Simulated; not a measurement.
# C2H6AlN: the cost of one run

All numbers are computed with an electronic-structure code, driven from Python. The levels of theory stand in the script.

### Step 1. Starting point

Bond lengths: C1–C2 1.281 Å, C2–N3 1.410 Å, C2–Al4 2.012 Å, C1–H5 1.085 Å, C1–H6 1.158 Å, N3–H7 1.106 Å, N3–H8 1.012 Å, Al4–H9 1.552 Å, Al4–H10 1.640 Å. Angles: C1–C2–N3 117.6°, C1–C2–Al4 123.8°, N3–C2–Al4 118.6°, C2–C1–H5 125.8°, C2–C1–H6 119.6°, H5–C1–H6 114.5°, C2–N3–H7 119.6°, C2–N3–H8 125.5°, H7–N3–H8 114.8°, C2–Al4–H9 123.0°, C2–Al4–H10 116.7°, H9–Al4–H10 120.1°.

Input file c2h6aln.xyz:

```xyz
10

C    -1.27690   -0.26200   -0.63870
C    -0.10240   -0.18360   -0.13410
N     0.77710   -1.26310   -0.35500
Al    0.55430    1.39280    0.92950
H    -1.65120   -1.07400   -1.25330
H    -2.01950    0.61580   -0.49890
H     1.79790   -1.23200    0.06920
H     0.57100   -2.08580   -0.90630
H     1.95560    1.43970    1.59410
H    -0.52260    2.60100    1.19640
```

### Step 2. The code

Contents of disp.py:

```python
'''Size of D3 and D4 in C2H6AlN.'''

import dft as az

BASIS = 'def2-SVP'


def main() -> None:
    geometry = az.Crystal.molecule_from_extxyz('c2h6aln.xyz')

    calc = geometry.calculation().basis(gaussian=BASIS)
    for name in ['revpbe', 'r2scan']:
        for correction in ('d3bj', 'd4'):
            data = calc.functional(name, dispersion=correction).run(threads=1).report
            print(f'{name:8s} {correction:5s} total {data["free_energy_ev"]:.5f} eV, of which dispersion {1000 * data["dispersion"]["energy"]["ev"]:.2f} meV')


if __name__ == '__main__':
    main()
```

### Step 3. What the engine is handed

The engine receives this input (first run):

```yaml
crystal:
  periodic: [false, false, false]
  atoms:
    - { symbol: C, position_ang: [-1.2769, -0.262, -0.6387] }
    - { symbol: C, position_ang: [-0.1024, -0.1836, -0.1341] }
    - { symbol: "N", position_ang: [0.7771, -1.2631, -0.355] }
    - { symbol: Al, position_ang: [0.5543, 1.3928, 0.9295] }
    - { symbol: H, position_ang: [-1.6512, -1.074, -1.2533] }
    - { symbol: H, position_ang: [-2.0195, 0.6158, -0.4989] }
    - { symbol: H, position_ang: [1.7979, -1.232, 0.0692] }
    - { symbol: H, position_ang: [0.571, -2.0858, -0.9063] }
    - { symbol: H, position_ang: [1.9556, 1.4397, 1.5941] }
    - { symbol: H, position_ang: [-0.5226, 2.601, 1.1964] }
basis:
  gaussian:
    orbitals: def2-SVP
hamiltonian:
  xc: revpbe
  dispersion: d3bj
```

### Step 4. Launch

Run with:

```
$ python disp.py
```

Q: Estimate wall time and peak memory on 1 thread of Arm Neoverse V1, shared host.

About 13 s, with a peak of 0.19 GiB.
